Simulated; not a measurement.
Runs of the program on MoSe. Symmetry: Fm-3m, No. 225, cubic system. Conventional cell: a = 5.786 Å, b = 5.786 Å, c = 5.786 Å, α = 90.00°, β = 90.00°, γ = 90.00°. Around Mo (site symmetry m-3m) lie 6 Se at 2.89 Å. Se (site symmetry m-3m) is surrounded by 6 Mo at 2.89 Å. The cell was built by a generator and needn't be a form met in nature.

```csv
task,level,cell,screening (1/Å),share of exact exchange,points for each segment of the path,gap on the mesh (eV),pressure (GPa),relaxed volume (Å³/atom)
single point,HSE06 form with a typed share of exact exchange,as given,0.2,0.5,-,none,-23.5,-
relaxation of cell and atoms,PBEsol0,relaxed,-,-,-,none,0.0,(b)
single point,PBEsol0,as given,-,-,-,none,-27.1,-
single point,HSE06 form with a typed share of exact exchange,as given,0.4,0.25,-,none,-23.1,-
single point,HSE06 form with a typed share of exact exchange,as given,0.2,0.4,-,none,-22.7,-
relaxation of cell and atoms,PBE0,relaxed,-,-,-,none,0.0,17.03
single point,HSE06 form with a typed share of exact exchange,as given,0.1,0.25,-,none,(a),-
band structure,HSEsol,as given,-,-,4,none,-26.4,-
single point,HSE06 form with a typed share of exact exchange,as given,0.2,0.2,-,none,-23.5,-
single point,HSE06 form with a typed share of exact exchange,as given,0.6,0.25,-,none,-22.3,-
relaxation of cell and atoms,HSE06,relaxed,-,-,-,none,0.0,17.06
single point,PBE0,as given,-,-,-,none,-24.5,-
```

Alike in all rows: potentials or basis built-in PAW; no spin polarisation; k mesh 4 × 4 × 4; cutoff (eV) 420; smearing fermi-dirac 0.05 eV; the mesh is coarse, so values aren't converged.

Q: Fill in the values left out.

A: (a) -24.1; (b) 16.61.

Caveats: all runs use coarse meshes; the PAW data sets come from PBE, with cores solved anew for the run's functional, which leaves a small shift of forces and pressure; the thresholds are loose for stress (some runs); the volume moved by over 15 % (some runs); the plane-wave basis is chosen anew once the cell has moved, so the energies of steps on either side of that aren't comparable (some runs); so large a pressure means that the cell lies far from this level's equilibrium, or that cutoff or potentials fall short (some runs).

A k mesh can miss the band edges, and the runs leave out spin-orbit coupling on Mo, Se.

A gap of «none» marks a metal or a gap under the smearing width.

Timing: 12 timed runs behind this (inputs of 2 atoms) needed 10 s to 2.3 min of wall time each (median 20 s), on 2 threads of AMD EPYC 7R13 (Zen 3) or Intel Xeon Platinum 8259CL (Skylake/Cascade Lake), plus one NVIDIA H100 GPU for 11 of the runs. Among them: PBE0 single point, 11 s on one NVIDIA H100 GPU, with 2 threads; HSEsol band structure, 26 s on one NVIDIA H100 GPU, with 2 threads; PBEsol0 single point, 28 s on one NVIDIA H100 GPU, with 2 threads; PBE0 cell relaxation, 45 s on one NVIDIA H100 GPU, with 2 threads; PBEsol0 cell relaxation, 93 s on 2 threads; HSE06 cell relaxation, 2.3 min on one NVIDIA H100 GPU, with 2 threads. Each time covers all that its run computed. The hosts were shared with other jobs. The program was a development build.
